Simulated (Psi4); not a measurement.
# C2H2BF (SMILES C#CBF): PBE/def2-TZVP (sweep point 7)

Aim: the vertical ionisation energy of C2H2BF at PBE/def2-TZVP (sweep point 7), from 2 runs. The job is set up through a Python script.

The results are computed with Psi4 1.11.

4 further runs of the same task are left out: 4 set aside as unsound or not needed.

## 1. The system as given

The species is C2H2BF (6 atoms), meant as a singlet with charge 0. SMILES: `C#CBF`. Geometry: relaxed at PBE0-D4/def2-TZVP.

Bond lengths: C1–C2 1.206 Å, C2–B3 1.520 Å, B3–F4 1.320 Å, C1–H5 1.066 Å, B3–H6 1.195 Å. Angles: C1–C2–B3 177.2°, C2–B3–F4 119.6°, C2–C1–H5 179.5°, C2–B3–H6 122.2°, F4–B3–H6 118.2°.

## 2. The energy at PBE/def2-TZVP (sweep point 7)

The input, job.py:

```python
import psi4

psi4.set_memory('1600 MB')
psi4.set_num_threads(1)
psi4.set_output_file('c2h2bf.out', False)

molecule = psi4.geometry("""
C     -0.021100     0.988400    -1.258500
C      0.000900     0.222400    -0.327200
B      0.026000    -0.684600     0.891800
F      0.064900    -1.994400     0.729000
H     -0.040400     1.658500    -2.087600
H      0.011700    -0.254300     2.006400
symmetry c1
""")

psi4.set_options({
    'basis': 'def2-TZVP',
    'puream': True,
    'scf_type': 'pk',
    'dft_radial_points': 150,
    'dft_spherical_points': 974,
})

e, wfn = psi4.energy("pbe", return_wfn=True)
print(f'pbe energy: {e:.10f} Eh')
for k, v in sorted(psi4.core.scalar_variables().items()):
    print(f'{k:45s} {v:18.10f}')
```

Run with:

```
$ python job.py
```

c2h2bf.out (excerpt; [...] marks lines left out):

```text
[...]
  Running in c1 symmetry.
[...]
  Nuclear repulsion =   82.590252321099513
[...]
  Multiplicity = 1
[...]
  Nalpha       = 14
  Nbeta        = 14
[...]
    Number of basis functions: 136
[...]
   @RKS iter   1:  -201.59744676545378   -4.25212e-01   5.91477e-03 ADIIS/DIIS
[...]
   @RKS iter   9:  -201.93203680693159   -1.92902e-07   7.72358e-07 DIIS
[...]
    Orbital Energies [Eh]
    ---------------------
    Doubly Occupied:
       1A    -24.274980     2A     -9.910727     3A     -9.889283
       4A     -6.571473     5A     -1.122151     6A     -0.697352
       7A     -0.538725     8A     -0.493756     9A     -0.442945
      10A     -0.420974    11A     -0.411866    12A     -0.309143
      13A     -0.285494    14A     -0.271225
[...]
  @RKS Final Energy:  -201.93203680693159
   => Energetics <=
    Nuclear Repulsion Energy =             82.5902523210995128
    One-Electron Energy =                -439.2959848013164219
    Two-Electron Energy =                 180.6022849268241259
    DFT Exchange-Correlation Energy =     -25.8285892535388086
    Empirical Dispersion Energy =           0.0000000000000000
    VV10 Nonlocal Energy =                  0.0000000000000000
    Total Energy =                       -201.9320368069315919
[...]
 Multipole Moments:
 ------------------------------------------------------------------------------------
     Multipole            Electronic (a.u.)      Nuclear  (a.u.)        Total (a.u.)
 ------------------------------------------------------------------------------------
 L = 1.  Multiply by 2.5417464519 to convert [e a0] to [Debye]
 Dipole X            :          0.0971177           -0.1124325           -0.0153148
 Dipole Y            :         -3.3165875            3.8390780            0.5224905
 Dipole Z            :          1.3110119           -1.6125021           -0.3014902
 Magnitude           :                                                    0.6034296
[...]
```

Standard output:

```text
pbe energy: -201.9320368069 Eh
CURRENT ENERGY                                   -201.9320368069
CURRENT REFERENCE ENERGY                         -201.9320368069
DD SOLVATION ENERGY                                 0.0000000000
DFT FUNCTIONAL TOTAL ENERGY                      -201.9320368069
DFT TOTAL ENERGY                                 -201.9320368069
DFT VV10 ENERGY                                     0.0000000000
DFT XC ENERGY                                     -25.8285892535
GRID ELECTRONS ALPHA                               13.9999999837
GRID ELECTRONS BETA                                13.9999999837
GRID ELECTRONS TOTAL                               27.9999999674
NUCLEAR REPULSION ENERGY                           82.5902523211
ONE-ELECTRON ENERGY                              -439.2959848013
PCM POLARIZATION ENERGY                             0.0000000000
PE ENERGY                                           0.0000000000
SCF ITERATION ENERGY                             -201.9320368069
SCF ITERATIONS                                      9.0000000000
SCF TOTAL ENERGY                                 -201.9320368069
TWO-ELECTRON ENERGY                               180.6022849268
XC GRID RADIAL POINTS                             150.0000000000
XC GRID SPHERICAL POINTS                          974.0000000000
XC GRID TOTAL POINTS                           839888.0000000000
```

It took 28 s on 1 thread of AMD EPYC 9R45 (Zen 5), shared host; peak memory 1 GiB.

## 3. The doublet cation, same level

The input, run.py:

```python
import psi4

psi4.set_memory('1600 MB')
psi4.set_num_threads(1)
psi4.core.set_output_file('run.log', False)

m = psi4.geometry("""
1 2
C     -0.021100     0.988400    -1.258500
C      0.000900     0.222400    -0.327200
B      0.026000    -0.684600     0.891800
F      0.064900    -1.994400     0.729000
H     -0.040400     1.658500    -2.087600
H      0.011700    -0.254300     2.006400
symmetry c1
""")

options = {'basis': 'def2-TZVP', 'reference': 'uks', 'puream': True, 'scf_type': 'pk', 'dft_radial_points': 150, 'dft_spherical_points': 974, 'maxiter': 150}
psi4.set_options(options)

E = psi4.energy("pbe")
print('E =', round(E, 9))
```

Run with:

```
$ python run.py
```

run.log (excerpt; [...] marks lines left out):

```text
[...]
  Running in c1 symmetry.
[...]
  Nuclear repulsion =   82.590252321099513
[...]
  Multiplicity = 2
[...]
  Nalpha       = 14
  Nbeta        = 13
[...]
    Number of basis functions: 136
[...]
   @UKS iter   1:  -201.15797089387800    1.42636e-02   5.64791e-03 DIIS/ADIIS
[...]
   @UKS iter  13:  -201.52783158785883   -2.90086e-08   4.39008e-07 DIIS
[...]
   @S^2 Observed:                7.529072593E-01
[...]
    Orbital Energies [Eh]
    ---------------------
    Alpha Occupied:
       1A    -24.516747     2A    -10.231335     3A    -10.209555
       4A     -6.837597     5A     -1.356728     6A     -1.016099
       7A     -0.809459     8A     -0.753602     9A     -0.702298
      10A     -0.672578    11A     -0.641022    12A     -0.588336
      13A     -0.571520    14A     -0.564802
    Alpha Virtual:
      15A     -0.360063    16A     -0.316917    17A     -0.208831
      18A     -0.158914    19A     -0.146151    20A     -0.128074
      21A     -0.100305    22A     -0.070627    23A     -0.061203
      24A     -0.030406    25A     -0.013814    26A      0.008728
[...]
  @UKS Final Energy:  -201.52783158785883
   => Energetics <=
    Nuclear Repulsion Energy =             82.5902523210995128
    One-Electron Energy =                -431.7364696798435943
    Two-Electron Energy =                 173.1232480200096120
    DFT Exchange-Correlation Energy =     -25.5048622491243577
    Empirical Dispersion Energy =           0.0000000000000000
    VV10 Nonlocal Energy =                  0.0000000000000000
    Total Energy =                       -201.5278315878588273
[...]
 Multipole Moments:
 ------------------------------------------------------------------------------------
     Multipole            Electronic (a.u.)      Nuclear  (a.u.)        Total (a.u.)
 ------------------------------------------------------------------------------------
 L = 1.  Multiply by 2.5417464519 to convert [e a0] to [Debye]
 Dipole X            :          0.0590543           -0.1124325           -0.0533782
 Dipole Y            :         -2.0183338            3.8390780            1.8207443
 Dipole Z            :          0.9490096           -1.6125021           -0.6634926
 Magnitude           :                                                    1.9386029
[...]
```

Standard output:

```text
E = -201.527831588
```

It took 60 s on 1 thread of AMD EPYC 9R45 (Zen 5), shared host; peak memory 1 GiB.

## 4. Summary of results

At PBE/def2-TZVP (sweep point 7):

| quantity | value |
| --- | --- |
| singlet C2H2BF: total energy | -201.93204 Eh |
| singlet C2H2BF: dipole moment | 1.53 D |
| singlet C2H2BF: HOMO energy | -7.38 eV |
| singlet C2H2BF: LUMO energy | -2.85 eV |
| singlet C2H2BF: HOMO–LUMO gap | 4.53 eV |
| doublet cation: total energy | -201.52783 Eh |
| doublet cation: HOMO energy (highest over α and β) | -15.07 eV |
| doublet cation: LUMO energy (lowest over α and β) | -14.54 eV |
| doublet cation: ⟨S²⟩ | 0.753 |
| vertical ionisation energy (to the doublet cation) | 10.999 eV |

**Reading.** Removing an electron at fixed nuclei costs 11.00 eV (254 kcal/mol). −ε(HOMO) before ionisation, 7.38 eV, is 3.62 eV below this ionisation energy.
